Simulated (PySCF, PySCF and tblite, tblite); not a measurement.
# C₇H₁₂O: conformers and averaged spectra, part 4 of 4

PySCF and tblite. Atoms count from 0. The steps go on from the part before.

### Step 12. Boltzmann average: properties at PBE0/pcSseg-1

What the job is given:

```
{"job": {"study": "conf", "smiles": "CC(=O)CC1CCC1", "search": {"seed": 135, "n_embed": 90, "ff_keep": 18, "window": 3.0, "nmax": 6, "temps": [200, 250, 298.15, 350, 400], "t_ref": 298.15, "order": 0.0005}, "level": {"nmr": {"xc": "PBE0", "basis": "pcSseg-1"}, "j": {"xc": "B3LYP", "basis": {"default": "6-31G*", "H": "pcJ-1"}, "nuclei": ["H", "F", "P", "Si", "B"]}}, "kind": "conf"}, "charge": 0, "multiplicity": 1}
C      3.055480    -0.646192    -0.093065
C      1.896257     0.136927     0.474913
O      2.009416     1.266180     0.875620
C      0.586735    -0.625680     0.502250
C     -0.620715     0.293390     0.604949
C     -2.002551    -0.382181     0.646364
C     -2.487991     0.574074    -0.453566
C     -1.039107     1.031294    -0.679558
H      3.054257    -1.665378     0.284441
H      3.995172    -0.157403     0.149593
H      2.951636    -0.684590    -1.176307
H      0.620038    -1.281230     1.378835
H      0.514839    -1.262963    -0.381461
H     -0.470148     0.983693     1.435772
H     -1.970152    -1.420414     0.319745
H     -2.531498    -0.329148     1.595495
H     -3.127556     1.366932    -0.072410
H     -2.977800     0.107659    -1.305950
H     -0.867483     2.104609    -0.685546
H     -0.593977     0.601100    -1.575331
```

The log of the run:

```text
conformer  sym    E(xTB)   E(DFT)   G(298.15 K)  weight  dipole/D
    1     C1      0.028    0.000    0.000   0.6940    2.663
    2     C1      0.000    0.804    1.122   0.1045    2.880
    3     C1      1.578    0.995    0.816   0.1749    2.748
    4     C1      0.898    1.218    1.933   0.0266    2.721

mean shielding (ppm) by class
class atoms           200 K      250 K   298.15 K      350 K      400 K
  0 C  0            153.441    153.395    153.341    153.281    153.225
  1 C  1            -24.592    -24.777    -24.943      -25.1    -25.228
  2 O  2           -334.015   -334.689   -335.266   -335.786   -336.196
  3 C  3            131.703    132.299    132.826    133.316    133.714
  4 C  4            156.937    156.606    156.327    156.077    155.882
  5 C  5,7          159.411    159.627    159.818    159.994    160.136
  6 C  6            169.925    169.946    169.963    169.977    169.987
  7 H  8,9,10        29.624     29.622      29.62     29.618     29.617
  8 H  11,12         29.359     29.363     29.366      29.37     29.372
  9 H  13            28.707     28.764     28.812     28.854     28.887
 10 H  14,19         30.124     30.045     29.977     29.915     29.867
 11 H  15,18         29.532     29.556     29.577     29.596     29.612
 12 H  16            29.731     29.734     29.737      29.74     29.743
 13 H  17            29.907     29.896     29.888     29.881     29.875
```

Run time: 9.9 min. Hardware: 1 thread of Intel Xeon at 2.70GHz, shared host. This counts the runs that the step sums up.

The search (ETKDG, MMFF94s, GFN2-xTB) embedded 90 structures, kept 6 distinct ones after the force field and 4 after xTB; 4 were carried on (window 3.0 kcal/mol at the search's own energies). Energies: PBE0/pcSseg-1 with D3(BJ).

The conformers at 298 K:

```csv
no.,group,mirror pair,ΔE xTB,ΔE DFT,ΔG,weight (%),μ (D),O2–C1–C3–C4 (°),C1–C3–C4–C5 (°),"A, B, C (GHz)"
1,C1,yes,0.03,0.00,0.00,69.4,2.66,20,-180,"4.85, 1.08, 1.02"
2,C1,yes,0.00,0.80,1.12,10.4,2.88,-93,168,"4.39, 1.18, 1.07"
3,C1,yes,1.58,0.99,0.82,17.5,2.75,23,49,"4.27, 1.29, 1.21"
4,C1,yes,0.90,1.22,1.93,2.7,2.72,68,49,"3.59, 1.39, 1.32"
```

Energies in kcal/mol. ΔG holds xTB vibrations and rotation, symmetry numbers and mirror pairs.

Weights (%) by temperature:

```csv
no.,200 K,250 K,298 K,350 K,400 K
1,85.1,76.6,69.4,63.0,58.0
3,8.2,13.2,17.5,21.4,24.4
2,5.7,8.4,10.4,12.0,13.1
4,0.9,1.8,2.7,3.6,4.4
```

How the weights hang on the way they are made:

| scheme | 1 | 3 | 2 | 4 | mean μ (D) |
| --- | --- | --- | --- | --- | --- |
| DFT free energy | 69 | 18 | 10 | 3 | 2.70 |
| DFT energy, symmetry counted | 64 | 12 | 16 | 8 | 2.71 |
| DFT energy alone | 64 | 12 | 16 | 8 | 2.71 |
| xTB energy, symmetry counted | 43 | 3 | 45 | 10 | 2.77 |
| xTB free energy | 56 | 6 | 34 | 4 | 2.75 |
| lowest conformer only | 100 | 0 | 0 | 0 | 2.66 |
| equal weights | 25 | 25 | 25 | 25 | 2.75 |
| conformers found from three starts alone | 96 | 0 | 0 | 4 | 2.67 |

Shifts against references run at the same level (¹H TMS 31.72, ¹³C TMS 186.9, ¹⁷O H2O 336.1 ppm of shielding), by class of atoms, at 298 K:

| atoms | environment | no. 1 | no. 3 | no. 2 | average |
| --- | --- | --- | --- | --- | --- |
| C1 | ketone carbonyl carbon | 211.2 | 214.2 | 211.1 | 211.9 |
| C3 | sp3 CH2 α to a carbonyl | 56.2 | 46.2 | 55.8 | 54.1 |
| C0 | methyl carbon α to a carbonyl | 33.5 | 35.1 | 30.9 | 33.6 |
| C4 | sp3 CH in a ring | 29.4 | 32.9 | 33.6 | 30.6 |
| C5, C7 | sp3 CH2 in a ring | 27.9 | 24.4 | 27.5 | 27.1 |
| C6 | sp3 CH2 in a ring | 17.0 | 16.9 | 16.6 | 17.0 |
| H13 | hydrogen on an sp3 CH in a ring | 3.11 | 2.38 | 2.50 | 2.90 |
| H11, H12 | hydrogen on an sp3 CH2 α to a carbonyl | 2.37 | 2.36 | 2.27 | 2.35 |
| H15, H18 | hydrogen on an sp3 CH2 in a ring | 2.22 | 1.86 | 2.11 | 2.14 |
| H8, H9, H10 | hydrogen on a methyl carbon α to a carbonyl | 2.09 | 2.11 | 2.07 | 2.10 |
| H16 | hydrogen on an sp3 CH2 in a ring | 1.99 | 1.94 | 2.00 | 1.98 |
| H17 | hydrogen on an sp3 CH2 in a ring | 1.79 | 1.97 | 1.90 | 1.83 |
| H14, H19 | hydrogen on an sp3 CH2 in a ring | 1.46 | 2.64 | 1.92 | 1.74 |
| O2 | ketone oxygen | 668.9 | 671.2 | 682.1 | 671.3 |

Couplings (Hz, B3LYP/6-31G*+pcJ-1; one pair named for each class), from conformers that hold 100 % of the weight:

```csv
pair,bonds,no. 1,no. 3,no. 2,average
H11–H12,2,-18.2,-18.9,-10.0,-17.3
H8–H9,2,-15.4,-15.4,-15.4,-15.4
H14–H15,2,-12.8,-12.3,-13.6,-12.8
H16–H17,2,-12.9,-12.2,-12.9,-12.8
H14–H17,3,11.4,11.6,11.8,11.5
H15–H16,3,11.1,10.8,11.4,11.1
H13–H15,3,10.2,10.7,10.2,10.3
H14–H16,3,9.0,9.0,8.8,9.0
H13–H14,3,8.2,9.2,7.5,8.4
H11–H13,3,7.0,4.1,8.1,6.6
H15–H17,3,2.9,2.8,3.4,3.0
H13–H17,4,-2.1,-2.0,-2.0,-2.0
H15–H18,4,2.0,2.0,1.8,2.0
H14–H18,4,-1.9,-1.9,-1.9,-1.9
H8–H11,4,0.5,0.6,0.6,0.5
```

Effective distances for nuclear Overhauser effects, ⟨r⁻⁶⟩^(−1/6) over all pairs of two classes (Å): H16···H17 1.77; H14···H15 1.98; H13···H15 2.44; H14···H17 2.45; H15···H16 2.45; H11···H13 2.63; H11···H14 2.77; H8···H11 2.92.

### Step 13. Summary of results

This closing draws on all 4 parts.

| quantity | value |
| --- | --- |
| conformers | 4; the first in weight is no. 1 (C1), 69 % at 298 K |
| root-mean-square dipole | 2.70 D |
| averaged ¹³C shifts (PBE0/pcSseg-1) | 211.9, 54.1, 33.6, 30.6, 27.1, 17.0 ppm |
| averaged ¹H shifts (PBE0/pcSseg-1) | 2.90, 2.35, 2.14, 2.10, 1.98, 1.83, 1.74 ppm |

In words: At 298 K conformer 1 holds 69 % of the ensemble (85 % at 200 K, 58 % at 400 K). xTB puts no. 2 lowest, DFT no. 1. Among conformers over 5 %, H14, H19 differ by 1.18 ppm, while the average moves by 0.26 ppm from 200 to 400 K. Among vicinal couplings, H11–H13 differs most between the conformers listed (7.0 for no. 1, 4.1 for no. 3, 8.1 for no. 2; average 6.6 Hz).
